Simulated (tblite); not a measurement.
# C2H8CuP (Cu(PMe2H)H): GFN2-xTB (GBSA acetonitrile, solution state bar1mol)

Aim: a structure relaxation of C2H8CuP (Cu(PMe2H)H). Input form: an ASE script.

The results are computed with tblite 0.8.0.

9 further runs of the same task are left out: 3 that didn't finish, 6 set aside as unsound or not needed.

**1. The molecule**

C2H8CuP: 12 atoms, total charge 0, spin state singlet. SMILES: `[H][Cu]<-[PH](C)C`. Geometry: a GFN2-xTB relaxation, a rough one for these elements and not checked as a minimum. This is one conformer, not always the lowest. The run starts from this shape.

Bond lengths: Cu1–P2 2.230 Å, P2–C3 1.835 Å, P2–C4 1.835 Å, P2–H5 1.395 Å, C3–H6 1.089 Å, C3–H7 1.089 Å, C3–H8 1.091 Å, C4–H9 1.091 Å, C4–H10 1.089 Å, C4–H11 1.089 Å, Cu1–H12 1.484 Å. Some angles: Cu1–P2–C3 115.9°, Cu1–P2–C4 115.8°, C3–P2–C4 101.7°, Cu1–P2–H5 123.5°, C3–P2–H5 98.1°, C4–P2–H5 98.0°, P2–Cu1–H12 176.5°, P2–C3–H6 109.3°, P2–C3–H7 111.4°, P2–C3–H8 108.6°.

**2. A structure relaxation at GFN2-xTB (GBSA acetonitrile, solution state bar1mol)**

The input, xtb_job.py:

```python
import json
import numpy as np
from ase.io.zmatrix import parse_zmatrix
from tblite.ase import TBLite
from ase.units import Debye
from ase.optimize import BFGS

system = parse_zmatrix("""
Cu
P 1 2.230473
C 2 1.834648 1 115.89978
C 2 1.834843 3 101.68721 1 -126.53965
H 2 1.394536 3 98.0669 4 -99.99977
H 3 1.089325 2 109.25362 5 70.64906
H 3 1.089333 6 109.68216 2 122.36746
H 3 1.0906 6 108.30194 7 119.54673
H 4 1.090624 2 108.58276 5 171.86395
H 4 1.089187 9 108.29733 2 -118.52738
H 4 1.089145 10 109.70071 9 119.55257
H 1 1.484305 5 162.33492 2 179.79851
""")
start = system.get_positions()

system.calc = TBLite(
    method="GFN2-xTB",
    multiplicity=1,
    solvation=("gbsa", "acetonitrile", "bar1mol"),
    verbosity=0,
)
opt = BFGS(system, trajectory="opt.traj", logfile="-")
done = opt.run(fmax=0.01, steps=300)
print("converged:", done, "after", opt.nsteps, "steps")
print(f"Energy: {system.get_potential_energy():.6f} eV")
print(f"Dipole: {np.linalg.norm(system.get_dipole_moment()) / Debye:.4f} D")
for a, q in zip(system, system.get_charges()):
    print(f"{a.symbol}{a.index + 1} {q:+.4f}")
print("Final positions (angstrom):")
for a in system:
    print(f"{a.symbol:<2} {a.x:12.6f} {a.y:12.6f} {a.z:12.6f}")
print(f"largest displacement {np.linalg.norm(system.positions - start, axis=1).max():.4f} angstrom")
json.dump(dict(energy=system.get_potential_energy(), forces=system.get_forces().tolist(), dipole=system.get_dipole_moment().tolist(), charges=system.get_charges().tolist(),
               symbols=system.get_chemical_symbols(), start=start.tolist(), final=system.positions.tolist(), success=bool(done)), open("results.json", "w"))
```

Started as:

```console
$ python xtb_job.py
```

Output:

```text
Step     Time          Energy          fmax
BFGS:    0 hh:mm:ss     -403.232012        0.497334
BFGS:    1 hh:mm:ss     -403.235763        0.264710
BFGS:    2 hh:mm:ss     -403.238491        0.101980
BFGS:    3 hh:mm:ss     -403.239069        0.072840
BFGS:    4 hh:mm:ss     -403.239582        0.039998
BFGS:    5 hh:mm:ss     -403.239722        0.046892
BFGS:    6 hh:mm:ss     -403.239928        0.047217
BFGS:    7 hh:mm:ss     -403.240125        0.036487
BFGS:    8 hh:mm:ss     -403.240337        0.031797
BFGS:    9 hh:mm:ss     -403.240480        0.029094
BFGS:   10 hh:mm:ss     -403.240567        0.030674
BFGS:   11 hh:mm:ss     -403.240627        0.027548
BFGS:   12 hh:mm:ss     -403.240690        0.018893
BFGS:   13 hh:mm:ss     -403.240761        0.022843
BFGS:   14 hh:mm:ss     -403.240846        0.030384
BFGS:   15 hh:mm:ss     -403.240949        0.033759
BFGS:   16 hh:mm:ss     -403.241079        0.028868
BFGS:   17 hh:mm:ss     -403.241232        0.033981
BFGS:   18 hh:mm:ss     -403.241405        0.033368
BFGS:   19 hh:mm:ss     -403.241596        0.049763
BFGS:   20 hh:mm:ss     -403.241795        0.051388
BFGS:   21 hh:mm:ss     -403.241955        0.036507
BFGS:   22 hh:mm:ss     -403.242034        0.017524
BFGS:   23 hh:mm:ss     -403.242067        0.019550
BFGS:   24 hh:mm:ss     -403.242089        0.021224
BFGS:   25 hh:mm:ss     -403.242115        0.018638
BFGS:   26 hh:mm:ss     -403.242140        0.015581
BFGS:   27 hh:mm:ss     -403.242155        0.007950
converged: True after 27 steps
Energy: -403.242155 eV
Dipole: 8.3133 D
Cu1 -0.0785
P2 +0.0248
C3 -0.1229
C4 -0.1229
H5 +0.0705
H6 +0.0864
H7 +0.1005
H8 +0.0862
H9 +0.0862
H10 +0.0864
H11 +0.1006
H12 -0.3173
Final positions (angstrom):
Cu    -0.018308     0.004542     0.005421
P      2.234154     0.020056     0.033641
C      3.045255     1.661254     0.004809
C      3.043998    -0.804483     1.453611
H      2.933161    -0.587712    -1.000335
H      2.777400     2.177080    -0.916715
H      4.127216     1.556452     0.071900
H      2.679432     2.247130     0.848867
H      2.677132    -0.352487     2.375906
H      2.775921    -1.860509     1.454736
H      4.126074    -0.694937     1.395985
H     -1.529894     0.013234     0.019364
largest displacement 0.0836 angstrom
```

It took 1.2 s on 1 thread of Intel Xeon Platinum 8259CL at 2.50GHz (Skylake/Cascade Lake), shared host.

The path in brief:

| step | energy from the first frame kept (eV) | largest force (eV/Å) |
| --- | --- | --- |
| 0 | 0.0000 | 0.4973 |
| 2 | -0.0065 | 0.1020 |
| 4 | -0.0076 | 0.0400 |
| 6 | -0.0079 | 0.0472 |
| 8 | -0.0083 | 0.0318 |
| 10 | -0.0086 | 0.0307 |
| 12 | -0.0087 | 0.0189 |
| 14 | -0.0088 | 0.0304 |
| 16 | -0.0091 | 0.0289 |
| 18 | -0.0094 | 0.0334 |
| 20 | -0.0098 | 0.0514 |
| 22 | -0.0100 | 0.0175 |
| 24 | -0.0101 | 0.0212 |
| 26 | -0.0101 | 0.0156 |
| 27 | -0.0101 | 0.0080 |

After the run. Bond lengths: Cu1–P2 2.253 Å, P2–C3 1.831 Å, P2–C4 1.831 Å, P2–H5 1.388 Å, C3–H6 1.090 Å, C3–H7 1.089 Å, C3–H8 1.091 Å, C4–H9 1.091 Å, C4–H10 1.090 Å, C4–H11 1.089 Å, Cu1–H12 1.512 Å. Some angles: Cu1–P2–C3 116.7°, Cu1–P2–C4 116.7°, C3–P2–C4 102.7°, Cu1–P2–H5 119.4°, C3–P2–H5 99.1°, C4–P2–H5 99.1°, P2–Cu1–H12 178.6°, P2–C3–H6 109.2°, P2–C3–H7 110.7°, P2–C3–H8 108.7°.

**3. What came out**

Level: GFN2-xTB (GBSA acetonitrile, solution state bar1mol).

| quantity | value |
| --- | --- |
| total energy at the end | -14.81888 Eh |
| dipole moment | 8.31 D |

What this shows: At the final geometry: Bond lengths: Cu1–P2 2.253 Å, P2–C3 1.831 Å, P2–C4 1.831 Å, P2–H5 1.388 Å, C3–H6 1.090 Å, C3–H7 1.089 Å, C3–H8 1.091 Å, C4–H9 1.091 Å, C4–H10 1.090 Å, C4–H11 1.089 Å, Cu1–H12 1.512 Å. Some angles: Cu1–P2–C3 116.7°, Cu1–P2–C4 116.7°, C3–P2–C4 102.7°, Cu1–P2–H5 119.4°, C3–P2–H5 99.1°, C4–P2–H5 99.1°, P2–Cu1–H12 178.6°, P2–C3–H6 109.2°, P2–C3–H7 110.7°, P2–C3–H8 108.7°. The optimisation took 27 steps and changed the energy by -0.010 eV.
